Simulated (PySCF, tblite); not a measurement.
# C6H7FGe: geometry, infrared bands and NMR shifts

Aim: predict the infrared bands and NMR shifts of C6H7FGe (`FC1=[CH][GeH2][CH]=CC=C1`).

Programs: tblite 0.8.0 and PySCF 2.14.0, with density-fitted response routines of our own. Each step states its level of theory. These are calculated values for one molecule in the gas phase, unless marked as measured. Atoms are numbered from 0 throughout.

### 1 Starting geometry

15 atoms, charge 0, multiplicity 1; geometry from: force field or distance geometry start.

Bonds of the start (Å): F0–C1 1.37, C1–C2 1.32, C2–Ge3 1.91, Ge3–C4 1.91, C4–C5 1.33, C5–C6 1.48, C6–C7 1.35, C7–C1 1.48, C2–H8 1.08, Ge3–H9 1.54, Ge3–H10 1.56, C4–H11 1.09, C5–H12 1.08, C6–H13 1.09, C7–H14 1.07.

### 2 Relaxing the molecule with GFN2-xTB

The job: settings as JSON, then the geometry in Å.

```
{"job": {"kind": "relax", "xc": "GFN2-xTB", "basis": "xTB"}, "charge": 0, "multiplicity": 1}
F      2.886700    -0.192700    -0.950300
C      1.651900    -0.025700    -0.391100
C      1.149500     1.196200    -0.354500
Ge    -0.524000     1.604200     0.475600
C     -1.660900     0.308000    -0.334700
C     -1.366700    -0.990000    -0.367700
C     -0.204200    -1.612800     0.311700
C      1.083700    -1.200200     0.317200
H      1.670900     2.006000    -0.846600
H     -0.989800     3.043300     0.186100
H     -0.430200     1.320700     2.004800
H     -2.569900     0.655000    -0.818300
H     -2.097300    -1.658800    -0.789400
H     -0.399200    -2.579700     0.767200
H      1.795200    -1.865600     0.768300
```

Command:

```bash
OMP_NUM_THREADS=1 python probes_run.py task.json out
```

One launch serves the whole session: the jobs run in the order shown.

Standard output:

```text
step      E/eV     max force
  0    -625.13915    1.274
  1    -625.21791    0.870
  2    -625.26230    0.530
  3    -625.29468    0.474
  4    -625.30937    0.395
  5    -625.31992    0.288
  6    -625.32680    0.284
  7    -625.33330    0.241
  8    -625.33815    0.204
  9    -625.34059    0.090
 10    -625.34162    0.077
 11    -625.34234    0.088
 12    -625.34312    0.101
 13    -625.34375    0.068
 14    -625.34428    0.060
 15    -625.34484    0.059
 16    -625.34550    0.084
 17    -625.34614    0.084
 18    -625.34664    0.052
 19    -625.34699    0.052
 20    -625.34736    0.067
 21    -625.34788    0.082
 22    -625.34865    0.073
 23    -625.34954    0.070
 24    -625.35032    0.057
 25    -625.35086    0.055
 26    -625.35128    0.059
 27    -625.35181    0.052
 28    -625.35256    0.067
 29    -625.35346    0.069
 30    -625.35427    0.071
 31    -625.35490    0.057
 32    -625.35545    0.069
 33    -625.35600    0.063
 34    -625.35655    0.059
 35    -625.35711    0.061
 36    -625.35768    0.065
 37    -625.35830    0.069
 38    -625.35893    0.063
 39    -625.35955    0.064
 40    -625.36012    0.059
 41    -625.36060    0.048
 42    -625.36097    0.044
 43    -625.36119    0.029
 44    -625.36130    0.023
 45    -625.36138    0.022
 46    -625.36148    0.023
 47    -625.36159    0.025
 48    -625.36170    0.021
 49    -625.36177    0.022
 50    -625.36184    0.019
 51    -625.36193    0.027
 52    -625.36202    0.024
 53    -625.36209    0.019
 54    -625.36213    0.014
 55    -625.36216    0.013
 56    -625.36219    0.015
 57    -625.36221    0.014
 58    -625.36223    0.010
 59    -625.36225    0.010
 60    -625.36226    0.011
 61    -625.36227    0.007
```

The steps of the relaxation: (not every step is listed)

```
step  energy from step 0 (eV)  largest force (eV/Å)
   0                   0.0000                1.2737
   1                  -0.0788                0.8698
   2                  -0.1232                0.5302
   3                  -0.1555                0.4739
   4                  -0.1702                0.3948
   5                  -0.1808                0.2877
   6                  -0.1877                0.2837
   7                  -0.1942                0.2411
   8                  -0.1990                0.2039
  12                  -0.2040                0.1009
  16                  -0.2064                0.0837
  20                  -0.2082                0.0670
  24                  -0.2112                0.0570
  28                  -0.2134                0.0666
  32                  -0.2163                0.0686
  36                  -0.2185                0.0647
  40                  -0.2210                0.0585
  44                  -0.2222                0.0228
  48                  -0.2226                0.0214
  52                  -0.2229                0.0242
  56                  -0.2230                0.0153
  57                  -0.2231                0.0140
  58                  -0.2231                0.0105
  59                  -0.2231                0.0103
  60                  -0.2231                0.0112
  61                  -0.2231                0.0071
```

Distances of close pairs at the start and the end, largest changes first:

```
   bond  before (Å)  after (Å)  change (Å)
Ge3–H10       1.558      1.505      -0.053
  C1–C7       1.485      1.442      -0.043
  C5–C6       1.484      1.443      -0.040
 Ge3–H9       1.540      1.500      -0.040
 Ge3–C4       1.905      1.939      +0.034
 C2–Ge3       1.912      1.929      +0.017
  C1–C2       1.322      1.334      +0.012
 C7–H14       1.074      1.085      +0.011
```

The end geometry stands in the next job.

### 3 Infrared spectrum with GFN2-xTB

The job: settings as JSON, then the geometry in Å.

```
{"job": {"kind": "ir", "xc": "GFN2-xTB", "basis": "xTB"}, "charge": 0, "multiplicity": 1}
F      2.923393    -0.206638    -0.756506
C      1.658091    -0.009614    -0.282954
C      1.196264     1.241308    -0.265889
Ge    -0.546341     1.667739     0.442956
C     -1.717193     0.284000    -0.244494
C     -1.404117    -1.015366    -0.257746
C     -0.199747    -1.656205     0.212876
C      1.079851    -1.243693     0.188413
H      1.831573     2.007682    -0.687206
H     -0.977282     3.022983    -0.033609
H     -0.522765     1.698084     1.947157
H     -2.665909     0.578249    -0.674336
H     -2.139022    -1.721648    -0.635904
H     -0.359446    -2.675237     0.548741
H      1.838237    -1.963655     0.476589
```

Standard output:

```text
mode    cm-1     km/mol
  1      63.9      0.33
  2     149.5      1.56
  3     205.3      2.42
  4     250.1      4.73
  5     281.6      3.83
  6     343.6     20.19
  7     377.6      7.89
  8     448.2     51.11
  9     472.7     31.25
 10     549.6      6.70
 11     577.8      8.06
 12     638.7     78.56
 13     652.3     32.36
 14     692.6     29.05
 15     709.3     91.75
 16     776.8     51.56
 17     810.0     14.45
 18     830.5     15.23
 19     840.5    210.75
 20     898.9     19.51
 21     932.6      3.15
 22     935.6      1.01
 23    1009.0     31.44
 24    1062.3    104.01
 25    1199.1      6.70
 26    1231.4     39.45
 27    1274.6      1.38
 28    1325.6      4.45
 29    1401.4      8.65
 30    1597.6     51.05
 31    1635.2     22.51
 32    1644.1     45.91
 33    1957.0    319.08
 34    2021.7    427.54
 35    2994.3     33.05
 36    3029.3     16.23
 37    3033.9     40.56
 38    3046.3     29.77
 39    3057.9     12.86
```

The strongest bands and the atoms that carry them (share of the mass-weighted mode):

```
cm⁻¹  km/mol                       atoms
 448    51.1  H10 23 %, H9 23 %, C4 11 %
 639    78.6                     H9 52 %
 709    91.8           C2 34 %, H11 11 %
 777    51.6   H8 30 %, C6 15 %, C2 14 %
 840   210.8           H9 49 %, H10 41 %
1062   104.0   C1 36 %, H8 28 %, F0 14 %
1957   319.1           H10 83 %, H9 16 %
2022   427.5           H9 83 %, H10 16 %
```

### 4 NMR shieldings: PBE0/pcSseg-1

The job, as its differences from that of step 3:

```diff
@@ -1,2 +1,2 @@
-{"job": {"kind": "ir", "xc": "GFN2-xTB", "basis": "xTB"}, "charge": 0, "multiplicity": 1}
+{"job": {"kind": "nmr", "xc": "PBE0", "basis": "pcSseg-1"}, "charge": 0, "multiplicity": 1}
 F      2.923393    -0.206638    -0.756506
```

Method: GIAO PBE0/pcSseg-1 NMR shielding, non-relativistic, gas phase.

Standard output:

```text
coarse grid: 61104 points
cycle   1  E = -2408.6441984987  dE =  5.365e-01  |g| = 9.872e-01  |ddm| = 3.880e+00
cycle   2  E = -2408.5929543905  dE =  5.124e-02  |g| = 1.088e+00  |ddm| = 1.152e+00
cycle   3  E = -2408.7344262079  dE = -1.415e-01  |g| = 1.585e-01  |ddm| = 7.404e-01
cycle   4  E = -2408.7386352167  dE = -4.209e-03  |g| = 8.222e-02  |ddm| = 1.821e-01
cycle   5  E = -2408.7401818891  dE = -1.547e-03  |g| = 1.436e-02  |ddm| = 7.492e-02
cycle   6  E = -2408.7402214142  dE = -3.953e-05  |g| = 4.540e-03  |ddm| = 1.523e-02
cycle   7  E = -2408.7402252968  dE = -3.883e-06  |g| = 9.544e-04  |ddm| = 4.078e-03
final grid: 129496 points
cycle   8  E = -2408.7402500664  dE =  3.711e-07  |g| = 1.566e-03  |ddm| = 3.077e-03
cycle   9  E = -2408.7402485582  dE =  1.508e-06  |g| = 2.838e-03  |ddm| = 3.802e-03
cycle  10  E = -2408.7402506907  dE = -2.132e-06  |g| = 2.086e-04  |ddm| = 2.536e-03
cycle  11  E = -2408.7402507007  dE = -9.957e-09  |g| = 2.280e-05  |ddm| = 1.829e-04
cycle  12  E = -2408.7402507008  dE = -8.276e-11  |g| = 8.660e-06  |ddm| = 2.725e-05
converged SCF energy = -2408.7402507008

GIAO shielding tensors (ppm)
atom      isotropic    diamagn.    paramagn.     s11        s22        s33       span
  0 F      235.589     477.067    -241.478    117.078    280.177    309.514    192.436
  1 C       13.684     250.310    -236.627    -96.289     63.701     73.639    169.928
  2 C       83.745     263.757    -180.012      8.835     63.707    178.694    169.859
  3 Ge    1523.874    2754.058   -1230.184   1452.327   1527.774   1591.520    139.193
  4 C       53.135     260.446    -207.311    -34.176     25.159    168.422    202.598
  5 C       38.112     254.599    -216.487    -81.495     42.902    152.928    234.423
  6 C       43.588     256.803    -213.215    -72.430     44.273    158.920    231.350
  7 C       54.259     256.498    -202.239    -40.326     57.400    145.703    186.029
  8 H       26.525      30.275      -3.750     21.531     28.098     29.945      8.415
  9 H       27.369      28.874      -1.505     20.971     22.211     38.924     17.952
 10 H       27.330      28.503      -1.173     21.048     21.604     39.338     18.289
 11 H       25.598      30.738      -5.140     21.516     26.944     28.335      6.819
 12 H       24.489      29.527      -5.039     21.935     23.465     28.066      6.131
 13 H       24.934      29.890      -4.956     22.179     24.997     27.625      5.446
 14 H       25.184      29.527      -4.343     22.017     25.408     28.129      6.112
```

It took 60 s on 1 thread of Arm Neoverse N1, shared host; peak memory 0.99 GiB.

Shifts follow as δ = σ(reference) − σ, with reference shieldings (ppm) from runs at the same level and on the same kind of geometry: 1H TMS 31.72, 13C TMS 186.9, 19F CFCl3 170.9, 73Ge GeMe4 1331. The references are single molecules in the gas phase, so shifts against H2O, NH3, PH3, H3PO4 or CFCl3 are not on the usual liquid scales and can be off by tens of ppm. Atoms listed in one row are averaged.

```
  atoms                                                  environment  σ (ppm)  δ (ppm)
     C1                              fully substituted alkene carbon     13.7    173.2
     C5                                                    alkene CH     38.1    148.8
     C6                                                    alkene CH     43.6    143.3
     C4                                                    alkene CH     53.1    133.8
     C7                                                    alkene CH     54.3    132.7
     C2                                                    alkene CH     83.7    103.2
    H12                                     hydrogen on an alkene CH    24.49     7.23
    H13                                     hydrogen on an alkene CH    24.93     6.78
    H14                                     hydrogen on an alkene CH    25.18     6.53
    H11                                     hydrogen on an alkene CH    25.60     6.12
     H8                                     hydrogen on an alkene CH    26.52     5.19
H9, H10  hydrogen on a germanium bonded to 2 C, in a 7-membered ring    27.35     4.37
     F0                                             vinylic fluorine    235.6    -64.6
    Ge3           germanium bonded to 2 C, 2 H, in a 7-membered ring     1524     -193
```

Charges from the same density, by scheme (e):

```
atoms  Mulliken    IAO  Hirshfeld  ESP fit
   F0     -0.30  -0.29      -0.09    -0.23
   C1      0.33   0.30       0.09     0.45
   C2     -0.46  -0.46      -0.17    -0.53
  Ge3      0.65   0.66       0.33     0.49
   C4     -0.41  -0.39      -0.13    -0.35
   C5     -0.07  -0.13      -0.04    -0.07
   C6     -0.12  -0.14      -0.03    -0.09
   C7     -0.19  -0.18      -0.05    -0.30
```

Mayer bond orders: F0–C1 0.88, C1–C2 1.79, C2–Ge3 0.86, Ge3–C4 0.86, C4–C5 1.81, C5–C6 1.15, C6–C7 1.79, C7–C1 1.12.

Ring of atoms C1, C2, Ge3, C4, C5, C6, C7: NICS(0) -1.1, NICS(1) -2.8, NICS(1)zz -0.6 ppm (means of both faces).

### 5 Outcome

| quantity | value |
| --- | --- |
| strongest single infrared mode (GFN2-xTB) | 2022 cm⁻¹, 428 km/mol |
| zero-point energy (GFN2-xTB) | 64.3 kcal/mol |
| 13C shifts against TMS (PBE0/pcSseg-1) | 173.2, 148.8, 143.3, 133.8, 132.7, 103.2 ppm |
| 1H shifts against TMS (PBE0/pcSseg-1, means over atoms taken as alike) | 7.23, 6.78, 6.53, 6.12, 5.19, 4.37 ppm |
| 19F shifts against CFCl3 (PBE0/pcSseg-1) | -64.6 ppm |
| 73Ge shifts against GeMe4 (PBE0/pcSseg-1) | -193 ppm |

Over 61 steps the energy fell by 0.223 eV; of the close pairs, Ge3–H10 changed most, 1.558 to 1.505 Å. All 39 modes are real, so the xTB geometry is a minimum. The strongest single mode, at 2022 cm⁻¹, moves mainly H9. Unscaled tight-binding wavenumbers are off by several per cent, some by more. Its intensities can rank the bands wrongly. Spin-orbit coupling is left out, which matters for shieldings and couplings at and beside the heavy atoms.
